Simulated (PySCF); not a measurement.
# C₄H₈FNSi₂: a tour of settings, part 2 of 2

PySCF 2.14.0. Atoms count from 0.

## 5. Shielding tensors: PW91/3-21G in acetone

What the job is given:

```
{"job": {"kind": "nmr", "xc": "PW91", "basis": "3-21G", "solvent": "acetone", "pop": false}, "charge": 0, "multiplicity": 1}
C      1.823136    -0.753982    -0.474984
C      0.847273     0.398365    -0.260229
Si     0.159301     0.677782     1.526517
C     -1.554711     0.972649     0.659874
F     -2.661023     0.368097     1.242650
Si    -0.918744     0.234116    -1.013362
C     -1.363556    -1.571357    -1.142608
N     -1.605033    -2.687652    -1.226212
H      2.745383    -0.585563     0.078507
H      2.076209    -0.859799    -1.528986
H      1.392208    -1.694050    -0.137680
H      1.323246     1.311657    -0.628351
H      0.147675    -0.533761     2.337523
H      0.690249     1.827428     2.258214
H     -1.821218     2.030595     0.572892
H     -1.287994     0.874418    -2.275175
```

Level: GIAO PW91/3-21G NMR shielding, non-relativistic, IEF-PCM acetone.

The program printed:

```text
coarse grid: 14704 points
cycle   1  E = -885.6685428165  dE =  1.955e-01  |g| = 6.545e-01  |ddm| = 4.020e+00
cycle   2  E = -885.4412522235  dE =  2.273e-01  |g| = 1.192e+00  |ddm| = 1.925e+00
cycle   3  E = -885.7465103280  dE = -3.053e-01  |g| = 2.881e-01  |ddm| = 1.300e+00
cycle   4  E = -885.7637966218  dE = -1.729e-02  |g| = 8.160e-02  |ddm| = 2.436e-01
cycle   5  E = -885.7651693265  dE = -1.373e-03  |g| = 2.392e-02  |ddm| = 8.964e-02
cycle   6  E = -885.7653066945  dE = -1.374e-04  |g| = 5.150e-03  |ddm| = 2.884e-02
cycle   7  E = -885.7653135080  dE = -6.814e-06  |g| = 1.548e-03  |ddm| = 7.892e-03
final grid: 134256 points
cycle   8  E = -885.8542449608  dE = -2.467e-05  |g| = 1.033e-02  |ddm| = 2.721e-02
cycle   9  E = -885.8541922589  dE =  5.270e-05  |g| = 1.923e-02  |ddm| = 2.522e-02
cycle  10  E = -885.8542659088  dE = -7.365e-05  |g| = 2.128e-03  |ddm| = 1.716e-02
cycle  11  E = -885.8542666677  dE = -7.589e-07  |g| = 1.053e-03  |ddm| = 2.108e-03
cycle  12  E = -885.8542669068  dE = -2.391e-07  |g| = 2.094e-04  |ddm| = 8.728e-04
cycle  13  E = -885.8542669173  dE = -1.048e-08  |g| = 4.143e-05  |ddm| = 2.291e-04
cycle  14  E = -885.8542669178  dE = -4.775e-10  |g| = 7.117e-06  |ddm| = 6.430e-05
converged SCF energy = -885.8542669178

GIAO shielding tensors (ppm)
atom      isotropic    diamagn.    paramagn.     s11        s22        s33       span
  0 C      186.898     243.784     -56.887    177.210    179.825    203.658     26.448
  1 C      196.955     246.514     -49.559    177.229    204.294    209.342     32.113
  2 Si     462.257     877.389    -415.132    429.441    452.528    504.801     75.360
  3 C      127.979     252.334    -124.355     77.068    111.420    195.450    118.382
  4 F      444.673     468.838     -24.165    351.323    485.472    497.224    145.901
  5 Si     501.845     878.421    -376.576    450.171    496.110    559.254    109.084
  6 C       99.210     261.383    -162.173      7.043      8.118    282.468    275.425
  7 N      -29.998     341.062    -371.060   -193.605   -191.418    295.030    488.635
  8 H       31.370      29.956       1.415     26.177     28.998     38.936     12.759
  9 H       31.355      29.750       1.606     26.618     28.586     38.861     12.243
 10 H       31.014      29.844       1.169     26.646     30.516     35.880      9.234
 11 H       31.324      30.599       0.725     26.598     29.759     37.614     11.016
 12 H       28.079      30.249      -2.170     25.893     26.206     32.136      6.243
 13 H       28.114      29.954      -1.840     24.356     25.720     34.265      9.909
 14 H       26.788      29.557      -2.768     23.616     26.946     29.803      6.188
 15 H       27.625      28.363      -0.738     23.911     25.260     33.704      9.793
```

Run time: 25 s. Hardware: 1 thread, shared host.

No reference compound was run at this level, so shieldings alone are listed. Atoms listed in one row are averaged.

```
      atoms                                                environment  σ (ppm)
         C6                                             nitrile carbon     99.2
         C3                                sp3 CH bonded to F and 2 Si    128.0
         C0                                              methyl carbon    186.9
         C1                                      sp3 CH bonded to 2 Si    197.0
        H14                 hydrogen on an sp3 CH bonded to F and 2 Si    26.79
        H15  hydrogen on a silicon bonded to 3 C, in a 4-membered ring    27.62
        H12  hydrogen on a silicon bonded to 2 C, in a 4-membered ring    28.08
        H13  hydrogen on a silicon bonded to 2 C, in a 4-membered ring    28.11
H8, H9, H10                                hydrogen on a methyl carbon    31.25
        H11                       hydrogen on an sp3 CH bonded to 2 Si    31.32
        Si2           silicon bonded to 2 C, 2 H, in a 4-membered ring    462.3
        Si5             silicon bonded to 3 C, H, in a 4-membered ring    501.8
         F4                                  fluorine on an sp3 carbon    444.7
         N7                                           nitrile nitrogen    -30.0
```

Ring of atoms C1, Si2, C3, Si5: NICS(0) -2.9, NICS(1) -1.6, NICS(1)zz 4.3 ppm (means of both faces; NICS(1) differs between them: -4.4 and 1.2).


## 6. Excited states and response: B97-2/def2-SVPD

Same as in step 5 but for these lines:

```diff
@@ -1,2 +1,2 @@
-{"job": {"kind": "nmr", "xc": "PW91", "basis": "3-21G", "solvent": "acetone", "pop": false}, "charge": 0, "multiplicity": 1}
+{"job": {"kind": "uv", "xc": "B97-2", "basis": "def2-SVPD", "nstates": 12, "ntriplets": 0, "tda": false, "scf": {"aux": "def2-qzvpp-jkfit"}}, "charge": 0, "multiplicity": 1}
 C      1.823136    -0.753982    -0.474984
```

With the program's defaults for keys left out, this is: TDDFT B97-2/def2-SVPD, vertical, gas phase, core orbitals frozen in the response.

The program printed:

```text
final grid: 134256 points
cycle   1  E = -890.2253484983  dE =  6.576e-01  |g| = 6.024e-01  |ddm| = 5.345e+00
cycle   2  E = -890.0608660862  dE =  1.645e-01  |g| = 1.063e+00  |ddm| = 1.920e+00
cycle   3  E = -890.2985672997  dE = -2.377e-01  |g| = 2.232e-01  |ddm| = 1.194e+00
cycle   4  E = -890.3088954697  dE = -1.033e-02  |g| = 7.123e-02  |ddm| = 2.615e-01
cycle   5  E = -890.3099533879  dE = -1.058e-03  |g| = 1.708e-02  |ddm| = 8.570e-02
cycle   6  E = -890.3100116943  dE = -5.831e-05  |g| = 5.241e-03  |ddm| = 2.387e-02
cycle   7  E = -890.3100178049  dE = -6.111e-06  |g| = 1.262e-03  |ddm| = 8.112e-03
cycle   8  E = -890.3100182170  dE = -4.121e-07  |g| = 2.809e-04  |ddm| = 2.077e-03
cycle   9  E = -890.3100182354  dE = -1.842e-08  |g| = 9.154e-05  |ddm| = 5.929e-04
cycle  10  E = -890.3100182376  dE = -2.240e-09  |g| = 2.187e-05  |ddm| = 1.750e-04
cycle  11  E = -890.3100182378  dE = -1.282e-10  |g| = 6.418e-06  |ddm| = 5.259e-05
converged SCF energy = -890.3100182378

Static polarisability (au): isotropic 100.251, principal 90.179 96.273 114.302

Singlet excitations
state   eV       nm        f      main configurations
  1   5.6431    219.7   0.03319   H->L 0.77, H-1->L 0.17
  2   5.9128    209.7   0.03268   H-1->L 0.73, H->L+1 0.14, H->L 0.09
  3   6.0636    204.5   0.03304   H->L+1 0.73, H-1->L 0.09, H->L 0.09
  4   6.1820    200.6   0.03170   H-2->L 0.88
  5   6.4669    191.7   0.00691   H-1->L+1 0.92
  6   6.5327    189.8   0.00077   H-2->L+1 0.72, H->L+2 0.23
  7   6.6420    186.7   0.01547   H->L+2 0.69, H-2->L+1 0.21
  8   6.9629    178.1   0.01858   H-1->L+2 0.84
  9   7.0459    176.0   0.00400   H-2->L+2 0.60, H-4->L 0.14, H-1->L+2 0.09
 10   7.1201    174.1   0.01090   H-4->L 0.37, H-2->L+2 0.27, H-3->L 0.20
 11   7.2783    170.3   0.01623   H->L+3 0.80
 12   7.4489    166.4   0.00279   H-5->L 0.46, H-4->L+1 0.19
```

Wall time 2.1 min (1 thread, shared host).

In short: HOMO -7.88 eV, LUMO -1.23 eV; lowest singlet 5.64 eV.

## 7. Comparing the runs: electronic excitations

Excitations and ground-state properties, with basis size and wall time:

```
              run  lowest singlet (eV)  brightest (eV)      f  gap (eV)  α (Å³)  μ (D)  functions     time
wB97X-D/def2-SVPD                 6.01            6.52  0.102     10.49   14.71   5.09        235  2.5 min
  B97-2/def2-SVPD                 5.64            5.64  0.033      6.66   14.86   5.03        235  2.1 min
```

## 8. Results

The summary covers parts 1 to 2.

| quantity | value |
| --- | --- |
| lowest singlet (wB97X-D/def2-SVPD) | 6.01 eV (206 nm), f = 0.026 |
| brightest single state of those computed | state 3, 6.52 eV, f = 0.102 |
| lowest triplet | 5.54 eV |
| surface potential, least and greatest | -1.68 V and 1.75 V |
| shieldings of C, H (PW91/3-21G, acetone) | C6 99.2, C3 128.0, C0 186.9, C1 197.0, H14 26.8, H15 27.6, H12 28.1, H13 28.1 ppm and more |
| range of the lowest singlet | 5.64 to 6.01 eV |
| property runs in this session | 5, of which 1 failed and 1 gave unsound results |

In words: Single values in the summary come from the first run of each kind that ended normally (wB97X-D/def2-SVPD; PW91/3-21G), which need not be the best level. The lowest singlet, at 6.01 eV, is HOMO→LUMO 0.59, HOMO−1→LUMO 0.18 and is weak; of the 6 states computed, the strongest absorption comes from state 3 at 6.52 eV. The lowest triplet lies 0.47 eV below the lowest singlet (triplets in Tamm-Dancoff, singlets in full TDDFT). At PW91/3-21G: Shielding is most anisotropic at N7 (span 489 ppm, paramagnetic term -371 ppm). The lowest singlet runs from 5.64 eV (B97-2/def2-SVPD) to 6.01 eV (wB97X-D/def2-SVPD), while the orbital gap spans 6.66 to 10.49 eV: the excitation energy moves far less from run to run than the orbital gap does. The lowest state need not be the same one in every run. The runs solved for a few states only, so the brightest column depends on that window.
